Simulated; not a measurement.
**C4H2BrCl: single point from an input written key by key**

Wanted for C4H2BrCl: a single point from an input written key by key. SMILES: C=C1C(Cl)=C1Br.

All numbers are computed with an electronic-structure code, driven from Python. Level of theory: PBE0/def2-SVP.

### Step 1. The structure

Bond lengths: C1–C2 1.312 Å, C2–C3 1.383 Å, C3–Cl4 1.609 Å, C2–C5 1.390 Å, C3–C5 1.302 Å, C5–Br6 1.748 Å, C1–H7 1.085 Å, C1–H8 1.085 Å. Angles: C1–C2–C3 152.2°, C1–C2–C5 151.8°, C3–C2–C5 56.0°, C2–C1–H7 121.0°, C2–C1–H8 121.0°, H7–C1–H8 118.0°, C2–C3–Cl4 147.1°, C2–C3–C5 62.3°, Cl4–C3–C5 150.6°, C2–C5–C3 61.7°, C2–C5–Br6 145.4°, C3–C5–Br6 152.8°.

The script holds or builds the structure itself.

### Step 2. Script

Contents of deck_c4h2brcl.py:

```python
# -*- coding: utf-8 -*-
"""C4H2BrCl through the session interface."""

import dft
import numpy as np

DECK = """
crystal:
  periodic: [false, false, false]
  atoms:
    - { symbol: C, position_ang: [1.4871, 0.0724, 0.0868] }
    - { symbol: C, position_ang: [0.1793, -0.009, 0.0164] }
    - { symbol: C, position_ang: [-1.0129, -0.6957, 0.1586] }
    - { symbol: Cl, position_ang: [-1.7392, -2.0722, 0.5678] }
    - { symbol: C, position_ang: [-1.0694, 0.5355, -0.2603] }
    - { symbol: Br, position_ang: [-1.932, 1.9553, -0.8028] }
    - { symbol: H, position_ang: [2.082, -0.7728, 0.4158] }
    - { symbol: H, position_ang: [2.005, 0.9866, -0.1824] }
basis:
  gaussian: { orbitals: def2-SVP }
hamiltonian:
  xc: pbe0
output:
  forces: true
accuracy: medium
scf:
  lower_state_search: standard
"""

session = dft.Session.from_yaml(DECK)
data = session.plan(threads=1).execute().report

print("reference energy %16.6f eV" % data["reference_energy_ev"])
print("total energy     %16.6f eV" % data["free_energy_ev"])
print("occupied orbitals outside the frozen core (up, down):", data["n_occupied"], " frozen:", data["n_frozen"], " virtual:", data["n_virtual"])
symbols = ["C", "C", "C", "Cl", "C", "Br", "H", "H"]
field = data["mean_field"]
print("<S^2> =", round(abs(field["state"]["spin_squared"]), 4), " all-electron relativity setting:", field["relativity"])
print("passes:", field["passes"])
if "symmetry" in field:
    print("occupied orbitals by irrep:", field["symmetry"]["occupied"])

forces = np.array(data["forces_ev_ang"])
print("largest force", round(float(np.linalg.norm(forces, axis=1).max()), 4), "eV/A, rms", round(float(np.sqrt((forces ** 2).mean())), 4))
charges = data["charge_distribution"]
print("dipole moment", round(4.803205 * float(np.linalg.norm(charges["dipole_moment_e_ang"])), 3), "D")
print("Mulliken:", [(s, round(q, 3)) for s, q in zip(symbols, charges["mulliken_charges_e"])])
```

### Step 3. The run

The run is started by

```sh
$ python deck_c4h2brcl.py
```

What it wrote:

```text
reference energy    -86713.088968 eV
total energy        -86713.088968 eV
occupied orbitals outside the frozen core (up, down): [39, 39]  frozen: 0  virtual: [77, 77]
<S^2> = 0.0  all-electron relativity setting: none
passes: {'evaluations': 16, 'products': 13}
occupied orbitals by irrep: [{'A': 39}, {'A': 39}]
largest force 2.6535 eV/A, rms 0.9579
dipole moment 1.42 D
Mulliken: [('C', -0.21), ('C', 0.021), ('C', 0.051), ('Cl', -0.018), ('C', 0.022), ('Br', 0.069), ('H', 0.033), ('H', 0.033)]
```

Wall time 3.4 s (1 thread of Intel Xeon 6975P-C (Granite Rapids), shared host); peak memory 0.33 GiB.

Lines on the test bed's own set-up are left out of the output.

### Step 4. The run's own record

From the engine's report, whether the script printed it or not:

```csv
item,value
SCF cycles in all,18
orbitals,116
total energy (eV),-86713.08897
```

### Step 5. Again, from the shell

The engine's input of that run, saved to a file, gives the whole log.

Contents of input.yaml:

```yaml
crystal:
  periodic: [false, false, false]
  atoms:
    - { symbol: C, position_ang: [1.4871, 0.0724, 0.0868] }
    - { symbol: C, position_ang: [0.1793, -0.009, 0.0164] }
    - { symbol: C, position_ang: [-1.0129, -0.6957, 0.1586] }
    - { symbol: Cl, position_ang: [-1.7392, -2.0722, 0.5678] }
    - { symbol: C, position_ang: [-1.0694, 0.5355, -0.2603] }
    - { symbol: Br, position_ang: [-1.932, 1.9553, -0.8028] }
    - { symbol: H, position_ang: [2.082, -0.7728, 0.4158] }
    - { symbol: H, position_ang: [2.005, 0.9866, -0.1824] }
basis:
  gaussian: { orbitals: def2-SVP }
hamiltonian:
  xc: pbe0
output:
  forces: true
accuracy: medium
scf:
  lower_state_search: standard
```

The run is started by

```sh
$ dft run input.yaml --threads 1 --pin off --max-ram 4096MiB --backend cpu --events-out ev --progress --plain --runs-dir out
```

What it wrote (excerpt; [...] marks lines left out):

```text
Warning: RAYON_NUM_THREADS=1 ignored (pool sized by the plan → 1); use --threads N
[...]
Functional definition: PBE0
[...]
1145 factors; integrals over basis functions are off by at most 1.3e-3 eV
[...]
mean field -86713.08894470 eV, -3186.6472424750 hartree, gradient 3.6e-5 eV, S^2 0.000000; 0 other end points of the search recorded, 0 dependent functions left out
[...]
reference -86713.08896806 eV, -3186.6472433336 hartree; 39, 39 occupied and 77, 77 virtual orbitals, 1145 factors
Total energy: -86713.08896806 eV, -3186.6472433336 hartree
Atom 0 at     1.487100     0.072400     0.086800 Å, force     1.198144     0.075538     0.063668 eV/Å
Atom 1 at     0.179300    -0.009000     0.016400 Å, force     2.645052     0.153111     0.146432 eV/Å
Atom 2 at    -1.012900    -0.695700     0.158600 Å, force    -0.903832    -0.469804     0.090156 eV/Å
Atom 3 at    -1.739200    -2.072200     0.567800 Å, force    -1.132759    -2.043898     0.603730 eV/Å
Atom 4 at    -1.069400     0.535500    -0.260300 Å, force    -0.722147     0.358756    -0.174482 eV/Å
Atom 5 at    -1.932000     1.955300    -0.802800 Å, force    -1.298312     1.908034    -0.739583 eV/Å
Atom 6 at     2.082000    -0.772800     0.415800 Å, force     0.115010    -0.190409     0.072911 eV/Å
Atom 7 at     2.005000     0.986600    -0.182400 Å, force     0.098843     0.208672    -0.062831 eV/Å
Dipole moment:    -0.294909    -0.004053    -0.020697 e Å
```

Wall time 3.2 s (1 thread of Intel Xeon 6975P-C (Granite Rapids), shared host); peak memory 0.27 GiB.

Script and command line differ by 0.000 meV in the energy.

### Step 6. Outcome

| quantity | value |
| --- | --- |
| total energy | -86713.0890 eV |
| largest force | 2.654 eV/Å |
| dipole moment | 1.42 D |

In words: Forces reach 2.65 eV/Å, so the atoms aren't at rest. The geometry is a force-field or estimated start, not a minimum of this method, and the basis set is short of its limit.
